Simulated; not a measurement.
# CaAlTe: a trial structure relaxed, part 2 of 2

Aim: relax a trial structure of CaAlTe and see where it ends.

DFT PBE, scalar-relativistic, plane waves, PAW.

**4. Final relaxation**

The end of the coarse run is made exact in the group found at a tolerance of 0.06 Å and reduced to its primitive cell.

Contents of input.yaml:

```yaml
crystal:
  lattice:
    - [4.3259909877, 0.0, 0.0]
    - [0.0, 4.3259909877, 0.0]
    - [0.0, 0.0, 6.2757209864]
  atoms:
    - { symbol: Ca, position: [0.0, 0.0, 0.0] }
    - { symbol: Al, position: [0.0, 0.0, 0.5] }
    - { symbol: Te, position: [0.5, 0.5, 0.0] }
basis:
  ecutwfc: 420
kpoints:
  mp_grid: { grid: [12, 12, 8] }
hamiltonian:
  xc: pbe
scf:
  occupations: { method: gaussian, width: 0.1 }
output:
  forces: true
  stress: true
  eigenvalues: true
relax:
  adjacent_minimum: "off"
  f_tol: 0.01
  max_steps: 80
  cell: { stress_tol: 0.05 }
```

On the command line:

```
dft run input.yaml --threads 1 --pin off --max-ram 2048MiB --backend cpu --events-out ev --progress --plain --runs-dir out
```

Standard output (excerpt; [...] marks lines left out):

```text
Warning: RAYON_NUM_THREADS=1 ignored (pool sized by the plan → 1); use --threads N
[...]
Pseudopotentials: kind: paw
Pseudopotential: Ca, paw, valence charge 10, recommended cutoff 420 eV (normal), Ca.paw
Pseudopotential: Al, paw, valence charge 3, recommended cutoff 420 eV (normal), Al.paw
Pseudopotential: Te, paw, valence charge 16, recommended cutoff 420 eV (normal), Te.paw
Functional definition: PBE
[...]
Crystal: 3 atoms, lattice volume = 117.445 Å³
Basis set: ecut = 420 eV, 2285 PW (Γ), exchange–correlation on 60×60×90 points (8 copies of the dense FFT grid, shifted against one another)
Bands: 19, of which v1, the nominal top of the filled ones, is band 15 counted from 1 (14 counted from 0)
Symmetry: 16 space group operations
Space group: P4/mmm (ITA 123), of the structure as read, at distance tolerance 4.9e-5 Å
k-points: 140 of 1152
[...]
       -0.014465       0.000000       0.000000
        0.000000      -0.014465      -0.000000
        0.000000      -0.000000       0.014317
  P = ⅓ Tr σ = -0.0049 GPa (-0.049 kbar)
--- Band table (eV; the first three rows and the last of 140) ---
  k-point 0: bands = ["-36.4836", "-31.8554", "-31.8284", "-31.8284", "-31.7835", "-31.7671", "-17.5785", "-17.5027", "-17.5027", "-6.4483", "-0.6430", "1.8383", "3.3045", "3.3045", "5.7535", "5.9727", "7.0380", "7.0380", "7.6384"]
[...]
--- Relaxed structure (3 steps of the walk, 3 accepted, 1 SCFs on fresh bases) ---
  F+E_penalty+E_count = -9334.54886793 eV   max|allowed force component| = 1.101e-29 eV/Å   (the final SCF, on the basis selected at the relaxed cell)
  cell:  # Å, volume = 118.3339 Å³
    - [4.32761630384061, 0.0, 0.0]
    - [0.0, 4.32761630384061, 0.0]
    - [0.0, 0.0, 6.318466712974398]
  atoms:
    - { symbol: Ca, position: [-4.347653443253293e-38, -1.050682915452878e-37, 0.0] }
    - { symbol: Al, position: [1.195604696894654e-37, -7.246089072088813e-39, 0.5000000000000001] }
    - { symbol: Te, position: [0.5, 0.5, 0.0] }
```

Wall time 76 s (1 thread of Arm Neoverse V1, shared host); peak memory 0.55 GiB.

The steps of the relaxation:

```csv
step,E - E(step 1) (eV/cell),largest force component (eV/Å),pressure (GPa),volume (Å³)
1,0.0000,0.0000,0.11,117.45
2,-0.0003,0.0000,0.06,117.78
3,-0.0006,0.0000,-0.01,118.33
4,-0.0007,0.0000,0.00,118.33
```

Step 1 is the start. Step 4 repeats the geometry before it on a plane-wave basis chosen anew for that cell, so its energy need not be comparable with the rows above.

|  | before | after | change |
| --- | --- | --- | --- |
| a (Å) | 4.326 | 4.328 | 0.0 % |
| b (Å) | 4.326 | 4.328 | 0.0 % |
| c (Å) | 6.276 | 6.318 | +0.7 % |
| volume (Å³/atom) | 39.15 | 39.44 | +0.8 % |
| shortest distance (Å) | 3.059 | 3.060 | 0.0 % |
| space group (0.01 Å) | P4/mmm | P4/mmm | same |

Forces and stress were held to the start's 16 operations: a distortion of lower symmetry was not tested.

**5. Variant: chi_scale 0.1**

Contents of input.yaml:

```yaml
crystal:
  lattice:
    - [4.3276163038, 0.0, 0.0]
    - [0.0, 4.3276163038, 0.0]
    - [0.0, 0.0, 6.318466713]
  atoms:
    - { symbol: Ca, position: [0.0, 0.0, 0.0] }
    - { symbol: Al, position: [0.0, 0.0, 0.5] }
    - { symbol: Te, position: [0.5, 0.5, 0.0] }
basis:
  ecutwfc: 420
kpoints:
  mp_grid: { grid: [12, 12, 8] }
hamiltonian:
  xc: pbe
scf:
  occupations: { method: gaussian, width: 0.1 }
  initial_density: { chi_scale: 0.1 }
output:
  forces: true
  eigenvalues: true
  stress: true
```

On the command line:

```
dft run input.yaml --threads 1 --pin off --max-ram 2048MiB --backend cpu --events-out ev --progress --plain --runs-dir out
```

Standard output (excerpt; [...] marks lines left out):

```text
Warning: RAYON_NUM_THREADS=1 ignored (pool sized by the plan → 1); use --threads N
[...]
Pseudopotentials: kind: paw
Pseudopotential: Ca, paw, valence charge 10, recommended cutoff 420 eV (normal), Ca.paw
Pseudopotential: Al, paw, valence charge 3, recommended cutoff 420 eV (normal), Al.paw
Pseudopotential: Te, paw, valence charge 16, recommended cutoff 420 eV (normal), Te.paw
Functional definition: PBE
[...]
Crystal: 3 atoms, lattice volume = 118.334 Å³
Basis set: ecut = 420 eV, 2317 PW (Γ), exchange–correlation on 60×60×90 points (8 copies of the dense FFT grid, shifted against one another)
Bands: 19, of which v1, the nominal top of the filled ones, is band 15 counted from 1 (14 counted from 0)
Symmetry: 16 space group operations
Space group: P4/mmm (ITA 123), of the structure as read, at distance tolerance 4.9e-5 Å
k-points: 140 of 1152
[...]
SCF iter  10: F=-9334.548868 eV  HF=-9334.548868 eV  |F-HF|=5.30e-9  |Δ(HF+E_count)|=   2.69e-7  Δρ=2.75e-6  dr2=1.11e-8  ethr=3.45e-10  ⟨swp⟩=9.4  Hψ=16293  notcnv=0
[...]
SCF converged after 10 iterations
Free energy (F): -9334.548868 eV
[...]
E sigma→0 (E₀):  -9334.538689 eV
Entropy (-TS):   -0.020357 eV (-6.786 meV/atom)
Fermi energy:    4.383032 eV
[...]
--- Forces (eV/Å), atoms counted from 1 ---
  atom   1  Ca    -0.00000000     0.00000000     0.00000000
  atom   2  Al     0.00000000     0.00000000     0.00000000
  atom   3  Te    -0.00000000    -0.00000000    -0.00000000
[...]
--- Stress (GPa, compression-positive) ---
       -0.014507       0.000000       0.000000
        0.000000      -0.014507      -0.000000
        0.000000      -0.000000       0.014397
  P = ⅓ Tr σ = -0.0049 GPa (-0.049 kbar)
--- Band table (eV; the first three rows and the last of 140) ---
  k-point 0: bands = ["-36.4836", "-31.8552", "-31.8283", "-31.8283", "-31.7834", "-31.7670", "-17.5785", "-17.5027", "-17.5027", "-6.4482", "-0.6430", "1.8383", "3.3046", "3.3046", "5.7535", "5.9728", "7.0380", "7.0380", "7.6384"]
[...]
```

It took 22 s on 1 thread of Arm Neoverse V1, shared host; peak memory 0.51 GiB.

```
    run     ending  energy change  pressure (GPa)  gap (eV)  force (eV/Å)  cycles  time
 step 4  converged              0             0.0      0.00          0.00       -  76 s
variant  converged   0.0 meV/atom             0.0      0.00          0.00      10  22 s
```

The changed start doesn't alter the result here (within 0.5 meV/atom).

**6. Summary of results**

What follows sums up all 2 parts. Changes of volume or cell count from the first structure of part 1.

| quantity | value |
| --- | --- |
| symmetry at the end (tolerance 0.05 Å) | space group P4/mmm (No. 123) |
| conventional cell | a = 4.328 Å, b = 4.328 Å, c = 6.318 Å, α = 90.00°, β = 90.00°, γ = 90.00° |
| volume | 39.44 Å³/atom |
| energy over the elements | -0.07 eV/atom |
| gap on the mesh | none (metal) |

The space group P4/mmm (No. 123) is kept, and the volume per atom grows by 72.5 % from the first guess. A negative formation energy is needed for stability but isn't enough; other structures and compounds were not set against it here. No finished test with a distortion of lower symmetry is shown, so the end may be a saddle point. The runs treat Te without spin-orbit coupling.
